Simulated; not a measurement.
**Monolayer of SnSe2, 3 atoms, biaxial strain -2.0 %**

Aim: the perfect cell at several levels of theory (PBEsol, HSE06 and r²SCAN), as the reference that defects and stacks are counted from.

Method: density functional theory, PAW datasets, plane waves.

### 1 Starting point

3 atoms (1 Sn, 2 Se); a = 3.725 Å, b = 3.725 Å, c = 18.000 Å, α = 90.00°, β = 90.00°, γ = 120.00°.

The runs, in order: (2) PBEsol relaxation at a 9×9×1 mesh, on 1 × data-centre GPU with 2 threads; (3) HSE06 single point at a 6×6×1 mesh, on 1 × data-centre GPU with 2 threads; (4) r²SCAN single point at a 6×6×1 mesh, on 1 × data-centre GPU with 2 threads.

As a file:

```cif
data_structure
_symmetry_space_group_name_H-M 'P 1'
_symmetry_Int_Tables_number 1
_cell_length_a 3.7255
_cell_length_b 3.7255
_cell_length_c 18.0000
_cell_angle_alpha 90.000
_cell_angle_beta 90.000
_cell_angle_gamma 120.000
_cell_volume 216.35
loop_
_atom_site_label
_atom_site_type_symbol
_atom_site_fract_x
_atom_site_fract_y
_atom_site_fract_z
_atom_site_occupancy
Sn1 Sn 0.00000 0.00000 0.50000 1
Se1 Se 0.33333 0.66667 0.58817 1
Se2 Se 0.66667 0.33333 0.41183 1
```

### 2 Relaxation of the positions (PBEsol)

File in.yaml:

```yaml
crystal:
  lattice:
    - [3.725464, 0.000000, 0.000000]
    - [-1.862732, 3.226346, 0.000000]
    - [0.000000, 0.000000, 18.000000]
  atoms:
    - { symbol: Sn, position: [0.000000, 0.000000, 0.500000] }
    - { symbol: Se, position: [0.333333, 0.666667, 0.588169] }
    - { symbol: Se, position: [0.666667, 0.333333, 0.411831] }
kpoints:
  mp_grid: { grid: [9, 9, 1] }
hamiltonian:
  xc: pbesol
scf:
  occupations: { method: fermi_dirac, width: 0.01 }
relax:
  f_tol: 0.03
  max_steps: 80
  escape_saddle: false
  adjacent_minimum: "off"
output:
  forces: true
  eigenvalues: true
  populations: true
```

Output:

```text
Pseudopotentials: kind: paw
Functional definition: PBEsol
  exchange = pbesol_x
  correlation = pbesol_c
Crystal: 3 atoms, lattice volume = 216.353 Å³
Basis set: ecut = 420 eV, 4249 PW (Γ), exchange–correlation on 50×50×250 points (8 copies of the dense FFT grid, shifted against one another)
Bands: 28, of which v1, the nominal top of the filled ones, is band 23 counted from 1 (22 counted from 0)
Symmetry: 12 space group operations
Space group: P-3m1 (ITA 164), of the structure as read, at distance tolerance 6.0e-5 Å
k-points: 12 of 81
Non-local potential: Sn, projectors of the file, l = 0: 2, l = 1: 2, l = 2: 2, l = 3: 2
Non-local potential: Se, projectors of the file, l = 0: 2, l = 1: 2, l = 2: 3, l = 3: 1
PAW form: soft (Blöchl's): semilocal exchange-correlation on the pseudo side does not see the compensation charge
PAW frozen core: Sn, regenerated for the run's functional, and the local potential with it (the file was generated under x = pbe(κ = 0.804, μ = 0.2195149727645171), c = pbe(β = 0.06672455060314922))
PAW frozen core: Se, regenerated for the run's functional, and the local potential with it (the file was generated under x = pbe(κ = 0.804, μ = 0.2195149727645171), c = pbe(β = 0.06672455060314922))
PAW one-centre angular grid: Sn, 590 points (default); XC on 64 Gauss nodes
PAW one-centre angular grid: Se, 590 points (default); XC on 64 Gauss nodes
Initial density: superposition of atomic densities (neutral atoms: chi_scale 0, normalization atom), corrected by the library's trained network
Initial wavefunctions: pseudopotential atomic-orbital guess
Functional: x = pbesol(κ = 0.804, μ = 0.12345679012345678), c = pbesol(β = 0.046)
SCF iter   1: F=—  HF=-16799.129507 eV  |F-HF|=—  |Δ(HF+E_count)|=         —  Δρ=1.56e-3  dr2=5.53e-3  ethr=1.77e-3  ⟨swp⟩=9.1  Hψ=1687  notcnv=0
preconditioner: auto → Resta (q_TF=auto, 2.108 Å⁻¹)  ε∞=1.6  [insulator: Δε(μ)=0.762 eV  Ē_g=16.023 eV  σ=0.010 eV  W_gap=1.00  n_scr=42 (ndim 8)  ℏωp=12.9 eV  f_vac=0.643  D(μ)=0.00/eV (n_scr^D=0)  ε∞_Penn≈1.6  vacuum switching on, ρ_ref=1.9e-2 e/Å³]
SCF iter   2: F=—  HF=-16799.127214 eV  |F-HF|=—  |Δ(HF+E_count)|=   2.29e-3  Δρ=7.72e-4  dr2=1.11e-3  ethr=1.20e-5  ⟨swp⟩=4.1  Hψ=883  notcnv=0  defer=12
SCF iter   3: F=—  HF=-16799.127575 eV  |F-HF|=—  |Δ(HF+E_count)|=   3.62e-4  Δρ=2.76e-4  dr2=1.43e-4  ethr=2.42e-6  ⟨swp⟩=3.0  Hψ=555  notcnv=0  defer=12
SCF iter   4: F=—  HF=-16799.127584 eV  |F-HF|=—  |Δ(HF+E_count)|=   9.06e-6  Δρ=1.16e-4  dr2=1.90e-5  ethr=3.11e-7  ⟨swp⟩=2.1  Hψ=535  notcnv=0  defer=12
iter 5 did not close the SCF: its close was put off for the readings that it lacked (scf_convergence_deferred on its scf_iter line)
SCF iter   5: F=-16799.127588 eV  HF=-16799.127605 eV  |F-HF|=1.61e-5  |Δ(HF+E_count)|=   2.02e-5  Δρ=4.72e-5  dr2=1.95e-5  ethr=4.13e-8  ⟨swp⟩=3.1  Hψ=770  notcnv=0  defer=12
SCF iter   6: F=-16799.127600 eV  HF=-16799.127601 eV  |F-HF|=1.53e-7  |Δ(HF+E_count)|=   3.95e-6  Δρ=1.03e-5  dr2=2.63e-7  ethr=4.13e-8  ⟨swp⟩=9.4  Hψ=1412  notcnv=0
SCF 1 converged in 6 iterations: F = -16799.127600 eV  dr2 = 2.63e-7
relax step   1: F+E_penalty+E_count = -16799.12760047 eV  Δ(F+E_penalty+E_count) = +0.000e0 eV  max|allowed force component| = 2.701e-1 eV/Å  Δτ_max = 0.0000 Å  (6 SCF iters, dr2 threshold 2.25e-5 eV, accepted)
Initial density: handed on by an earlier stage of this run
Initial wavefunctions: those handed on with the density
iter 1 solved again at ethr=3.04e-5 eV; its pass at ethr=3.10e-3 eV (dr2=1.40e-2 eV) is discarded
SCF iter   1: F=—  HF=-16799.103574 eV  |F-HF|=—  |Δ(HF+E_count)|=         —  Δρ=2.26e-3  dr2=1.20e-2  ethr=3.04e-5  ⟨swp⟩=4.2  Hψ=1386  notcnv=0
preconditioner: auto → Resta (q_TF=auto, 2.108 Å⁻¹)  ε∞=2.1  [insulator: Δε(μ)=0.539 eV  Ē_g=9.664 eV  σ=0.010 eV  W_gap=1.00  n_scr=42 (ndim 8)  ℏωp=10.1 eV  f_vac=0.633  D(μ)=0.00/eV (n_scr^D=0)  ε∞_Penn≈2.1  vacuum switching on, ρ_ref=6.8e-3 e/Å³]
SCF iter   2: F=—  HF=-16799.100315 eV  |F-HF|=—  |Δ(HF+E_count)|=   3.26e-3  Δρ=1.04e-3  dr2=2.43e-3  ethr=2.61e-5  ⟨swp⟩=2.3  Hψ=459  notcnv=0
SCF iter   3: F=—  HF=-16799.099707 eV  |F-HF|=—  |Δ(HF+E_count)|=   6.09e-4  Δρ=2.42e-4  dr2=2.81e-4  ethr=5.28e-6  ⟨swp⟩=2.4  Hψ=497  notcnv=0
SCF iter   4: F=—  HF=-16799.099675 eV  |F-HF|=—  |Δ(HF+E_count)|=   3.18e-5  Δρ=8.28e-5  dr2=2.18e-5  ethr=6.11e-7  ⟨swp⟩=2.0  Hψ=450  notcnv=0
SCF iter   5: F=-16799.099677 eV  HF=-16799.099679 eV  |F-HF|=2.05e-6  |Δ(HF+E_count)|=   3.65e-6  Δρ=2.51e-5  dr2=2.40e-6  ethr=9.92e-9  ⟨swp⟩=8.3  Hψ=1606  notcnv=0
SCF 2 converged in 5 iterations: F = -16799.099677 eV  dr2 = 2.40e-6
relax step   2: F+E_penalty+E_count = -16799.09967672 eV  Δ(F+E_penalty+E_count) = +2.792e-2 eV  max|allowed force component| = 5.856e-1 eV/Å  Δτ_max = 0.0832 Å  (5 SCF iters, dr2 threshold 4.56e-6 eV, rejected (line search))
SCF iter   1: F=—  HF=-16799.136140 eV  |F-HF|=—  |Δ(HF+E_count)|=         —  Δρ=1.54e-3  dr2=5.62e-3  ethr=1.21e-4  ⟨swp⟩=5.5  Hψ=982  notcnv=0
preconditioner: auto → Resta (q_TF=auto, 2.108 Å⁻¹)  ε∞=1.6  [insulator: Δε(μ)=0.688 eV  Ē_g=15.986 eV  σ=0.010 eV  W_gap=1.00  n_scr=42 (ndim 8)  ℏωp=12.9 eV  f_vac=0.640  D(μ)=0.00/eV (n_scr^D=0)  ε∞_Penn≈1.6  vacuum switching on, ρ_ref=1.9e-2 e/Å³]
SCF iter   2: F=—  HF=-16799.134471 eV  |F-HF|=—  |Δ(HF+E_count)|=   1.67e-3  Δρ=6.66e-4  dr2=9.26e-4  ethr=1.22e-5  ⟨swp⟩=2.2  Hψ=559  notcnv=0  defer=12
SCF iter   3: F=—  HF=-16799.134326 eV  |F-HF|=—  |Δ(HF+E_count)|=   1.45e-4  Δρ=2.04e-4  dr2=2.40e-4  ethr=2.01e-6  ⟨swp⟩=2.0  Hψ=468  notcnv=0  defer=12
SCF iter   4: F=—  HF=-16799.134322 eV  |F-HF|=—  |Δ(HF+E_count)|=   4.04e-6  Δρ=6.59e-5  dr2=8.49e-6  ethr=5.23e-7  ⟨swp⟩=2.0  Hψ=429  notcnv=0  defer=12
SCF iter   5: F=—  HF=-16799.134294 eV  |F-HF|=—  |Δ(HF+E_count)|=   2.75e-5  Δρ=1.90e-5  dr2=6.90e-7  ethr=1.84e-8  ⟨swp⟩=2.9  Hψ=592  notcnv=0  defer=12
iter 6 did not close the SCF: its close was put off until two iterations running show no level that it waits for move by more than its bar (scf_convergence_deferred on its scf_iter line)
SCF iter   6: F=-16799.134295 eV  HF=-16799.134295 eV  |F-HF|=1.86e-8  |Δ(HF+E_count)|=   7.65e-8  Δρ=2.54e-6  dr2=1.02e-8  ethr=2.17e-10  ⟨swp⟩=9.8  Hψ=1585  notcnv=0
iter 7 did not close the SCF: its close was put off until two iterations running show no level that it waits for move by more than its bar (scf_convergence_deferred on its scf_iter line)
SCF iter   7: F=-16799.134295 eV  HF=-16799.134295 eV  |F-HF|=3.67e-10  |Δ(HF+E_count)|=   1.89e-8  Δρ=5.35e-7  dr2=5.86e-10  ethr=2.21e-11  ⟨swp⟩=2.6  Hψ=1176  notcnv=0
SCF iter   8: F=-16799.134295 eV  HF=-16799.134295 eV  |F-HF|=1.82e-11  |Δ(HF+E_count)|=  5.97e-10  Δρ=7.30e-8  dr2=9.13e-12  ethr=1.27e-12  ⟨swp⟩=2.2  Hψ=983  notcnv=0
SCF 3 converged in 8 iterations: F = -16799.134295 eV  dr2 = 9.13e-12
relax step   3: F+E_penalty+E_count = -16799.13429452 eV  Δ(F+E_penalty+E_count) = -6.694e-3 eV  max|allowed force component| = 1.527e-2 eV/Å  Δτ_max = 0.0265 Å  (8 SCF iters, accepted)
SCF converged after 8 iterations
Free energy (F): -16799.134295 eV
Harris-Foulkes:  -16799.134295 eV  (|F-HF|=1.82e-11)
Internal energy: -16799.134295 eV  (E = F + TS)
E sigma→0 (E₀):  -16799.134295 eV
Fermi energy:    -0.473649 eV
--- Per-component energies (eV) ---
  E_band       = -1271.993835
  E_kinetic    = 426.203910
  E_local      = -30700.694752  (includes V_loc(G=0)·N_el)
  E_nonlocal   = -1214.524464
  E_hartree    = 15217.810590
  E_xc         = -584.901812
  E_vxc        = -292.146877  (∫ρ·V_xc dr)
  E_paw        = -7805.536125  (= ΣΔE_a)
  E_vpaw       = 73.548150  (= ΣTr[D̂ρ^β])
  E_aug_tail   = -0.001202  (compensation charges beyond the density's cutoff)
  E_ewald      = 7860.207818
  E_core_change = 2.301741  (= ΣΔE_core)
  E_smearing   = -0.000000  (= −TS)
  E_closure    = 0.000000  (closes the sum)
  Σ components = -16799.134295   (vs F -16799.134295, Δ=0.00e0)
--- Forces (eV/Å), atoms counted from 1 ---
  atom   1  Sn    -0.00000000     0.00000000     0.00000000
  atom   2  Se     0.00000000    -0.00000000    -0.01527261
  atom   3  Se     0.00000000     0.00000000     0.01527261
  max |Σ_I F_I| component: 3.47e-18 eV/Å
--- Band table (eV; the first three rows and the last of 12) ---
  k-point 0: bands = ["-47.7271", "-47.7271", "-47.7271", "-47.7271", "-47.7151", "-47.7151", "-47.7148", "-47.7148", "-47.7094", "-47.7092", "-22.0658", "-22.0658", "-22.0148", "-22.0011", "-22.0011", "-14.8217", "-13.4196", "-6.8728", "-2.4149", "-1.2851", "-1.2851", "-0.8764", "-0.8764", "0.9152", "2.3406", "3.8681", "3.8681", "4.5627"]
  k-point 1: bands = ["-47.7271", "-47.7271", "-47.7270", "-47.7270", "-47.7151", "-47.7151", "-47.7148", "-47.7148", "-47.7093", "-47.7092", "-22.0714", "-22.0594", "-22.0107", "-22.0057", "-22.0011", "-14.6911", "-13.3211", "-6.8721", "-2.4001", "-2.3184", "-1.6751", "-1.5813", "-0.8223", "1.4809", "2.9681", "3.6979", "4.1609", "4.8218"]
  k-point 2: bands = ["-47.7271", "-47.7271", "-47.7268", "-47.7267", "-47.7151", "-47.7151", "-47.7150", "-47.7148", "-47.7092", "-47.7091", "-22.0882", "-22.0453", "-22.0177", "-21.9993", "-21.9974", "-14.3153", "-13.0636", "-6.9925", "-3.9147", "-2.8000", "-2.3070", "-2.0698", "-0.9360", "1.2273", "3.1643", "4.5367", "4.6696", "5.0734"]
  k-point 11: bands = ["-47.7267", "-47.7266", "-47.7266", "-47.7266", "-47.7153", "-47.7151", "-47.7151", "-47.7149", "-47.7088", "-47.7088", "-22.0799", "-22.0799", "-22.0062", "-22.0062", "-21.9749", "-12.6835", "-12.6835", "-8.2195", "-4.8512", "-4.8512", "-4.5041", "-2.0019", "-2.0019", "0.8141", "4.1215", "4.1215", "5.7405", "7.4309"]
--- Relaxed structure (3 steps of the walk, 2 accepted, 0 SCFs on fresh bases) ---
  F+E_penalty+E_count = -16799.13429452 eV   max|allowed force component| = 1.527e-2 eV/Å
  atoms:
    - { symbol: Sn, position: [1.0560747190296011e-33, -1.6581622106397724e-36, 0.5] }
    - { symbol: Se, position: [0.3333333333333333, 0.6666666666666666, 0.5896393146636584] }
    - { symbol: Se, position: [0.6666666666666666, 0.3333333333333333, 0.41036068533634157] }
--- Löwdin populations: 3 sites ---
  site symbol       q [e]
     0     Sn     13.3700
     1     Se     16.2472
     2     Se     16.2472
  spilling = 0.002945 (of n_electrons = 46.000000)
```

Run time: 11 s. Hardware: 1 × data-centre GPU with 2 threads, shared host; peak host memory 1.2 GiB.

Recorded steps of the relaxation:

```csv
accepted step,energy change (eV),largest force component (eV/Å),SCF cycles
1,0.000,0.270,6
2,-0.007,0.015,8
```

Spacing of the frontier levels at a 9×9×1 mesh: 0.70 eV (-0.822 to -0.125 eV).

The top filled level lies 5.76 eV and the lowest empty level 5.06 eV below the vacuum level.

[end of part 1 of 2]
